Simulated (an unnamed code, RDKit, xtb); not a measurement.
**C2H5AlGa: a search for the lowest isomer**

Given the formula C2H5AlGa (odd number of electrons) and nothing else, which arrangement of the atoms is the most stable in the gas at 298.15 K, and what are its properties?

Plan: many cheap relaxations first (GFN2-xTB), then density-functional screening, relaxation at B3LYP/6-31G*, vibrations and a final energy. The numbers are computed, not measured.

5 further runs of the same task are left out: 5 set aside as unsound or not needed.

## (1) Possible bonding patterns

A program enumerates the bonding patterns with one Lewis structure each (two rings at most, one unusual centre or charged pair), with their diastereomers. O–O, O–halogen and N–halogen bonds and N–N–N chains are not drawn. That gives 48 candidates.

c009 [CH]=[CH][GaH][AlH2]; c014 C[C@@H]1[Al][GaH]1; c016 C=[C]([AlH2])[GaH]; c032 [AlH][Ga]1[CH2][CH2]1; c042 [CH]1[CH2][AlH][GaH]1; c074 [GaH2][C]1[CH2][AlH]1; c146 [CH2]1[CH2][GaH][Al]1; c152 [CH2][C@@H]1[AlH][GaH]1; c156 [AlH][C@@H]1[CH2][GaH]1; c172 [CH2][Ga]1[CH2][AlH]1; c180 [CH]1[AlH][CH2][GaH]1; c233 [AlH2]/[CH]=[CH]\[GaH]; c238 [CH2]1[Al][CH2][GaH]1; c284 [AlH2][C@@H]1[CH2][Ga]1; c333 [AlH2]/[CH]=[C]\[GaH2]; c347 [GaH][Al]1[CH2][CH2]1; c359 [CH]1[CH2][GaH][AlH]1; c377 [AlH2][Ga]1[CH][CH2]1; c410 [CH]=[C]([AlH2])[GaH2]; c420 C=[CH][AlH][GaH]; c461 C[C]1[AlH][GaH]1; c463 [AlH2][C@@H]1[CH][GaH]1; c467 [GaH2][Al]1[CH][CH2]1; c469 [CH3][Ga]1[CH][AlH]1; c471 C=[CH][Ga][AlH2]; c481 [AlH2]/[C]=[CH]\[GaH2]; c489 [AlH2]/[CH]=[CH]/[GaH]; c490 [CH3][Al]1[CH][GaH]1; c532 [AlH2][C]1[CH2][GaH]1; c592 C=[C][AlH][GaH2]; c600 C=[C][GaH][AlH2]; c611 [CH3][Ga]1[CH2][Al]1; c623 [AlH2]/[C]=[CH]/[GaH2]; c636 [AlH]/[CH]=[CH]/[GaH2]; c642 [CH3][Al]1[CH2][Ga]1; c644 C=[CH][Al][GaH2]; c683 [GaH2][C@@H]1[CH2][Al]1; c687 [CH2][Al]1[CH2][GaH]1; c698 [AlH2]/[CH]=[C]/[GaH2]; c704 [CH]=[CH][AlH][GaH2]; and 8 more.

Candidates are built by distance geometry, with a force field where one applies, in up to four conformers (letters a to d). 6 starts with atoms placed at random are added, to find patterns that the rules miss.

## (2) First filter: tight binding

All 128 starts are relaxed the same way. One of them, c410b (enumerated, embedded by distance geometry), in full:

The input, start.xyz:

```xyz
9
c410b
C     -0.913778     0.321891     1.112707
C      0.062939     0.084967     0.791502
Al     1.883621    -0.137110     1.504564
Ga     0.312921    -0.140188    -1.407288
H     -0.860479     0.006399     2.265075
H      2.973766    -1.012833     1.288964
H      2.502500     1.519311     2.273306
H      0.834142     1.518739    -1.961727
H      0.353291    -1.214186    -2.012299
```

Started as:

```bash
$ xtb start.xyz --gfn 2 --opt --uhf 1
```

Log (excerpt; [...] marks lines left out):

```text
* xtb version 6.7.1
[...]
          :  # basis functions                  33          :
[...]
          :  # electrons                        19          :
[...]
          :  Hamiltonian                  GFN2-xTB          :
[...]
          :  net charge                          0          :
          :  unpaired electrons                  1          :
[...]
   *** convergence criteria satisfied after 18 iterations ***
[...]
   *** GEOMETRY OPTIMIZATION CONVERGED AFTER 39 ITERATIONS ***
[...]
   *** convergence criteria satisfied after 3 iterations ***
[...]
         ::                     SUMMARY                     ::
         :::::::::::::::::::::::::::::::::::::::::::::::::::::
         :: total energy              -8.979815866011 Eh    ::
         :: gradient norm              0.000549916880 Eh/a0 ::
         :: HOMO-LUMO gap              3.866197745087 eV    ::
         ::.................................................::
         :: SCC energy                -9.118093230781 Eh    ::
         :: -> isotropic ES            0.034224077490 Eh    ::
         :: -> anisotropic ES          0.004340211190 Eh    ::
         :: -> anisotropic XC          0.006994753602 Eh    ::
         :: -> dispersion             -0.006437076693 Eh    ::
         :: repulsion energy           0.138277364770 Eh    ::
         :: add. restraining           0.000000000000 Eh    ::
         :: total charge               0.000000000000 e     ::
         :::::::::::::::::::::::::::::::::::::::::::::::::::::
[...]
        10        1.0000           -0.3708961             -10.0926 (HOMO)
        11                         -0.2288160              -6.2264 (LUMO)
[...]
          | TOTAL ENERGY               -8.979815866011 Eh   |
          | GRADIENT NORM               0.000549916880 Eh/α |
          | HOMO-LUMO GAP               3.866197745087 eV   |
           -------------------------------------------------
[...]
```

## (3) The minima found

128 of the 128 relaxations converged; 64 ended on a minimum already found. 64 distinct structures remain, the lowest 22 here:

| label | start | SMILES after | spin | energy (kcal/mol) | note |
| --- | --- | --- | --- | --- | --- |
| c420a | drawn | [CH]1[CH2][Ga][AlH2]1 ‡ | doublet | 0.0 | bonds changed |
| c284a | drawn | [AlH2][CH][CH2][Ga] | doublet | 0.2 | bonds changed |
| c795 | random and drawn | [AlH2][CH][CH2][Ga] | doublet | 0.3 |  |
| c009a | drawn | [CH][CH][AlH3][Ga] ‡ | doublet | 6.3 | bonds changed |
| c156a | drawn | [CH2][CH][AlH2][Ga] ‡ | doublet | 6.7 | bonds changed |
| c644a | drawn | [CH2][CH][AlH2][Ga] ‡ | doublet | 7.3 | bonds changed |
| c152b | drawn | [CH2][CH][AlH2][Ga] ‡ | doublet | 7.7 | bonds changed |
| c481b | drawn | [CH][C]1[AlH3][Ga]1.[H] ‡ | doublet | 12.1 | loosely bound |
| c899a | drawn | [CH2]1[CH2][Ga][AlH]1 | doublet | 12.6 |  |
| c410b | drawn | [CH][C][AlH3][GaH] ‡ | doublet | 14.7 | bonds changed |
| c600a | drawn | [CH2][C][Ga][AlH3] ‡ | doublet | 16.4 | bonds changed |
| c847a | drawn | C[C@@H]1[AlH][Ga]1 | doublet | 16.5 |  |
| c532c | drawn | C=[C]([AlH2])[GaH] | doublet | 16.6 | bonds changed |
| c146a | drawn | [CH2]1[CH2][Ga][AlH]1 | doublet | 17.5 | bonds changed |
| c233b | drawn | [CH]1[CH][GaH][AlH2]1 ‡ | doublet | 17.7 | bonds changed |
| c014b | drawn | C[C@H]([AlH])[Ga] | doublet | 18.0 | bonds changed |
| c600d | drawn | [CH2][C][Ga][AlH3] ‡ | doublet | 18.2 | bonds changed |
| c463a | drawn | [AlH2][CH][CH][GaH] ‡ | doublet | 18.4 | bonds changed |
| c532a | drawn | [CH2][C][AlH2][GaH] ‡ | doublet | 18.9 | bonds changed |
| c205 | random | [CH3][Al][CH2][Ga] | doublet | 19.0 |  |
| c532b | drawn | C=[C]([AlH2])[GaH] | doublet | 19.1 | bonds changed |
| c884a | drawn | C=[CH][Ga][AlH2] | doublet | 20.7 | bonds changed |

‡ marks the bonded skeleton alone, with all bonds drawn single: no Lewis structure was assigned that passes a check against the bond lengths.

GFN2-xTB has no spin polarisation, so it can't rank spin states and is rough for open shells.

## (4) Second filter: single points

A choice of the minima (the low ones first, few conformers of a pattern, up to a cap) and the lowest that fell apart get a single point at r2SCAN-D4/def2-SVP on the tight-binding geometry, and one at HF/STO-3G for comparison. Within 30 kcal/mol but not screened, among others: c795, c152b, c532a, c205, c532b, c884a, c377c, c884d, c642b, c490c and 7 more. The first, c420a:

The input, input.yaml:

```yaml
crystal:
  periodic: [false, false, false]
  atoms:
    - {symbol: C, position_ang: [-0.042391, -0.119511, 1.419511]}
    - {symbol: C, position_ang: [0.782933, 0.851803, 0.770292]}
    - {symbol: Al, position_ang: [2.086102, 0.230693, -0.541220]}
    - {symbol: Ga, position_ang: [-0.725972, -0.567424, -0.727491]}
    - {symbol: H, position_ang: [-0.786780, 0.214380, 2.139818]}
    - {symbol: H, position_ang: [0.442378, -1.056366, 1.705184]}
    - {symbol: H, position_ang: [0.399676, 1.878626, 0.813960]}
    - {symbol: H, position_ang: [3.346026, 0.990479, -1.029397]}
    - {symbol: H, position_ang: [2.098695, -1.309074, -0.965825]}
basis:
  gaussian: {orbitals: def2-SVP}
magnetization: {spin_polarized: true, initial_magnetization: 1}
hamiltonian: {xc: r2scan, dispersion: d4}
scf: {lower_state_search: off}
output: {orbitals: {seedname: orbitals}}
```

Started as:

```bash
$ dft run input.yaml --threads 2 --pin off --max-ram 4350MiB --events-out events.jsonl --progress --plain --runs-dir runs
```

Log (excerpt; [...] marks lines left out):

```text
Warning: RAYON_NUM_THREADS=2 ignored (pool sized by the plan → 2); use --threads N
Functional definition: r2SCAN
  name "r2SCAN"
[...]
1154 factors; their error is unknown
[...]
mean field -61115.88364884 eV, -2245.9672982611 hartree, gradient 3.2e-6 eV, S^2 0.756798; 0 other end points of the search recorded, 0 dependent functions left out
reference -61115.88366418 eV, -2245.9672988249 hartree; 31, 30 occupied and 72, 73 virtual orbitals, 1154 factors
Total energy: -61115.93121708 eV, -2245.9690463618 hartree
Checks for a lower state left out: stability, starts, cluster_reference, orbital_swaps, neighbouring_geometries, increment
```

It took 5.1 s on 2 threads of Intel Xeon Platinum 8488C (Sapphire Rapids), shared host.

Relative energies in kcal/mol, each column from its lowest structure that stays in one piece:

| label | SMILES | spin | GFN2-xTB | HF/STO-3G | r2SCAN-D4/def2-SVP |
| --- | --- | --- | --- | --- | --- |
| c420a | [CH]1[CH2][Ga][AlH2]1 ‡ | doublet | 0.0 | 27.3 | 0.0 |
| c899a | [CH2]1[CH2][Ga][AlH]1 | doublet | 12.6 | 0.0 | 2.4 |
| c644a | [CH2][CH][AlH2][Ga] ‡ | doublet | 7.3 | 72.7 | 3.6 |
| c156a | [CH2][CH][AlH2][Ga] ‡ | doublet | 6.7 | 55.5 | 4.4 |
| c284a | [AlH2][CH][CH2][Ga] | doublet | 0.2 | 24.4 | 7.7 |
| c014b | C[C@H]([AlH])[Ga] | doublet | 18.0 | 38.9 | 9.1 |
| c847a | C[C@@H]1[AlH][Ga]1 | doublet | 16.5 | 34.2 | 10.8 |
| c146a | [CH2]1[CH2][Ga][AlH]1 | doublet | 17.5 | 39.4 | 13.0 |
| c233b | [CH]1[CH][GaH][AlH2]1 ‡ | doublet | 17.7 | 41.1 | 28.5 |
| c463a | [AlH2][CH][CH][GaH] ‡ | doublet | 18.4 | 54.8 | 35.4 |
| c009a | [CH][CH][AlH3][Ga] ‡ | doublet | 6.3 | 120.6 | 35.6 |
| c600a | [CH2][C][Ga][AlH3] ‡ | doublet | 16.4 | 66.5 | 37.5 |
| c532c | C=[C]([AlH2])[GaH] | doublet | 16.6 | 69.5 | 38.8 |
| c600d | [CH2][C][Ga][AlH3] ‡ | doublet | 18.2 | 69.0 | 40.1 |
| c481b | [CH][C]1[AlH3][Ga]1.[H] ‡ | doublet | 12.1 | 126.4 | 55.5 |
| c410b | [CH][C][AlH3][GaH] ‡ | doublet | 14.7 | 159.4 | 58.5 |

‡ marks the bonded skeleton alone, with all bonds drawn single: no Lewis structure was assigned that passes a check against the bond lengths.

Measured from c420a, GFN2-xTB misplaces c410b by 44 kcal/mol against r2SCAN-D4/def2-SVP, so minima dropped on its energies alone could hide the lowest isomer.

## (5) A second chance for lost patterns

Some ordinary bonding patterns rearranged or fell apart under GFN2-xTB. Their starts are relaxed at r2SCAN-D4/def2-SVP instead (label ending in r). The first, c009ar:

The input, input.yaml:

```yaml
crystal:
  periodic: [false, false, false]
  atoms:
    - {symbol: C, position_ang: [0.760437, 3.595513, -0.521147]}
    - {symbol: C, position_ang: [1.061807, 2.523410, 0.123258]}
    - {symbol: Al, position_ang: [-1.674080, 0.535888, 0.290781]}
    - {symbol: Ga, position_ang: [1.023179, 1.130939, 1.513894]}
    - {symbol: H, position_ang: [-0.050119, 4.281937, -0.131549]}
    - {symbol: H, position_ang: [1.874817, 1.855342, -0.253614]}
    - {symbol: H, position_ang: [-0.125349, 1.517781, 1.829967]}
    - {symbol: H, position_ang: [-2.107285, 1.916326, -0.119909]}
    - {symbol: H, position_ang: [-0.482086, -0.219840, -0.535668]}
basis:
  gaussian:
    orbitals: def2-SVP
relax:
  f_tol: 0.01
magnetization:
  spin_polarized: true
  initial_magnetization: 1
output: {orbitals: {seedname: orbitals}}
hamiltonian:
  xc: r2scan
  dispersion: d4
```

Started as:

```bash
$ dft run input.yaml --threads 2 --pin off --max-ram 4350MiB --events-out events.jsonl --progress --plain --runs-dir runs
```

Log (excerpt; [...] marks lines left out):

```text
Warning: RAYON_NUM_THREADS=2 ignored (pool sized by the plan → 2); use --threads N
[...]
[... 2 set-up lines as earlier in the session ...]
[...]
1154 factors; their error is unknown
[...]
mean field -61109.05511943 eV, -2245.7163544338 hartree, gradient 3.4e-5 eV, S^2 1.580589; 6 other end points of the search recorded, 0 dependent functions left out
[...]
reference -61109.05513540 eV, -2245.7163550208 hartree; 31, 30 occupied and 72, 73 virtual orbitals, 1154 factors
[...]
Atom 4 at    -0.185971     4.150781    -0.273453 Å, force     0.001611    -0.002204     0.000176 eV/Å
Atom 5 at     1.867454     1.770609    -0.498013 Å, force     0.000673     0.000724    -0.001131 eV/Å
Atom 6 at    -0.472378     0.735676     1.786007 Å, force    -0.001766     0.000535    -0.001224 eV/Å
Atom 7 at    -2.061353     2.125938     0.186785 Å, force    -0.001070    -0.000274    -0.000100 eV/Å
Atom 8 at    -0.714323    -0.167044    -0.762959 Å, force    -0.000825    -0.000016    -0.001266 eV/Å
Dipole moment:     0.274277     0.173595     0.218868 e Å
```

Run time: 3.9 min. Hardware: 2 threads of Intel Xeon Platinum 8488C (Sapphire Rapids), shared host.

Energies at r2SCAN-D4/def2-SVP after that relaxation, from the lowest structure of the screen (which was not relaxed at this level):

| label | SMILES | spin | energy (kcal/mol) |
| --- | --- | --- | --- |
| c009ar | [CH][CH]1[AlH2][H][Ga]1 ‡ | doublet | 27.2 |
| c014ar | C[C@@H]1[Al][GaH]1 | doublet | 12.1 |
| c074ar | C=[C]([AlH])[GaH2] | doublet | 21.1 |
| c152ar | C=[CH][AlH][GaH] | doublet | 3.6 |

‡ marks the bonded skeleton alone, with all bonds drawn single: no Lewis structure was assigned that passes a check against the bond lengths.

(Part 1 of 3 ends here.)
